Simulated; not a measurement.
The inner images of a band of a periodic cell of 13 atoms, NaCa₄Cl₄F₄ (host CaClF, host structure P4/nmm, interstitial Na) are given out of order.

The calculation used an electronic-structure code, DFT PBE, scalar-relativistic, plane waves, PAW. Settings: cutoff 420 eV, k mesh 2x2x2, gaussian smearing 0.05 eV, spin collinear.

Image 0:

```xyz
13
Lattice="-3.8940 -3.8940 0.0000 3.8940 -3.8940 0.0000 0.0000 0.0000 6.8180" Properties=species:S:1:pos:R:3
Ca 1.971 -3.870 1.496
Ca 0.163 -1.955 6.090
Cl 1.713 -3.546 4.387
Cl -0.018 -1.956 2.093
F 0.017 -4.008 0.081
F 2.118 -1.947 0.206
Ca -1.932 -3.920 1.488
Ca -0.137 -5.840 5.539
Cl -2.252 -4.267 4.378
Cl 0.111 -5.831 2.523
F 0.005 0.104 0.087
F -1.993 -1.961 -0.273
Na -1.554 -1.968 3.974
```

Image 6:

```xyz
13
Lattice="-3.8940 -3.8940 0.0000 3.8940 -3.8940 0.0000 0.0000 0.0000 6.8180" Properties=species:S:1:pos:R:3
Ca 1.923 -3.899 1.491
Ca -0.005 -2.101 6.093
Cl 1.579 -3.575 4.382
Cl -0.009 -1.922 2.096
F 0.002 -4.056 0.209
F 2.054 -1.945 0.091
Ca -1.923 -3.909 1.495
Ca 0.004 -5.696 5.541
Cl -1.596 -3.656 4.391
Cl 0.015 -5.942 2.526
F -0.007 0.055 -0.263
F -2.057 -1.952 0.081
Na -0.018 -0.385 3.976
```

**Question.** Put them in order from the first end to the last, with their energies above the first end.
A.
```xyz
13
Lattice="-3.8940 -3.8940 0.0000 3.8940 -3.8940 0.0000 0.0000 0.0000 6.8180" Properties=species:S:1:pos:R:3
Ca 1.975 -3.912 1.421
Ca 0.095 -2.094 6.197
Cl 1.426 -3.403 4.333
Cl 0.023 -1.995 2.023
F 0.023 -4.093 0.137
F 2.133 -1.948 0.110
Ca -1.923 -3.919 1.550
Ca 0.024 -5.784 5.466
Cl -1.904 -3.840 4.400
Cl 0.032 -5.902 2.542
F -0.009 0.054 -0.099
F -2.011 -1.956 -0.003
Na -0.504 -0.849 4.018
```
B.
```xyz
13
Lattice="-3.8940 -3.8940 0.0000 3.8940 -3.8940 0.0000 0.0000 0.0000 6.8180" Properties=species:S:1:pos:R:3
Ca 1.970 -3.922 1.422
Ca 0.155 -2.038 6.193
Cl 1.462 -3.378 4.332
Cl 0.051 -1.971 2.024
F 0.009 -4.079 0.108
F 2.152 -1.968 0.139
Ca -1.916 -3.919 1.548
Ca -0.056 -5.866 5.466
Cl -2.004 -3.949 4.399
Cl 0.070 -5.873 2.541
F 0.011 0.064 0.001
F -1.995 -1.942 -0.106
Na -1.114 -1.463 4.017
```
C.
```xyz
13
Lattice="-3.8940 -3.8940 0.0000 3.8940 -3.8940 0.0000 0.0000 0.0000 6.8180" Properties=species:S:1:pos:R:3
Ca 1.977 -3.923 1.418
Ca 0.132 -2.076 6.213
Cl 1.425 -3.375 4.330
Cl 0.045 -1.995 2.009
F 0.018 -4.094 0.117
F 2.149 -1.961 0.119
Ca -1.925 -3.916 1.556
Ca -0.009 -5.831 5.458
Cl -1.974 -3.873 4.396
Cl 0.039 -5.879 2.538
F 0.001 0.054 -0.045
F -2.000 -1.951 -0.048
Na -0.792 -1.155 4.028
```
D.
```xyz
13
Lattice="-3.8940 -3.8940 0.0000 3.8940 -3.8940 0.0000 0.0000 0.0000 6.8180" Properties=species:S:1:pos:R:3
Ca 1.961 -3.903 1.435
Ca 0.039 -2.103 6.151
Cl 1.471 -3.453 4.343
Cl 0.000 -1.974 2.059
F 0.021 -4.085 0.171
F 2.098 -1.939 0.102
Ca -1.914 -3.928 1.533
Ca 0.034 -5.733 5.492
Cl -1.764 -3.776 4.408
Cl 0.034 -5.937 2.545
F -0.024 0.053 -0.175
F -2.034 -1.964 0.045
Na -0.252 -0.570 3.994
```
E.
```xyz
13
Lattice="-3.8940 -3.8940 0.0000 3.8940 -3.8940 0.0000 0.0000 0.0000 6.8180" Properties=species:S:1:pos:R:3
Ca 1.965 -3.906 1.438
Ca 0.168 -1.981 6.140
Cl 1.527 -3.434 4.343
Cl 0.032 -1.946 2.064
F 0.004 -4.042 0.100
F 2.145 -1.967 0.175
Ca -1.903 -3.927 1.526
Ca -0.107 -5.875 5.495
Cl -2.070 -4.106 4.403
Cl 0.111 -5.879 2.542
F 0.024 0.087 0.049
F -1.990 -1.927 -0.190
Na -1.403 -1.733 3.990
```

**Answer.** E (+0.06 eV), B (+0.27 eV), C (+0.40 eV), A (+0.28 eV), D (+0.08 eV).

Run time: 3.1 min on 2 threads of Arm Neoverse V1, on a shared host, peak memory 1.2 GiB.
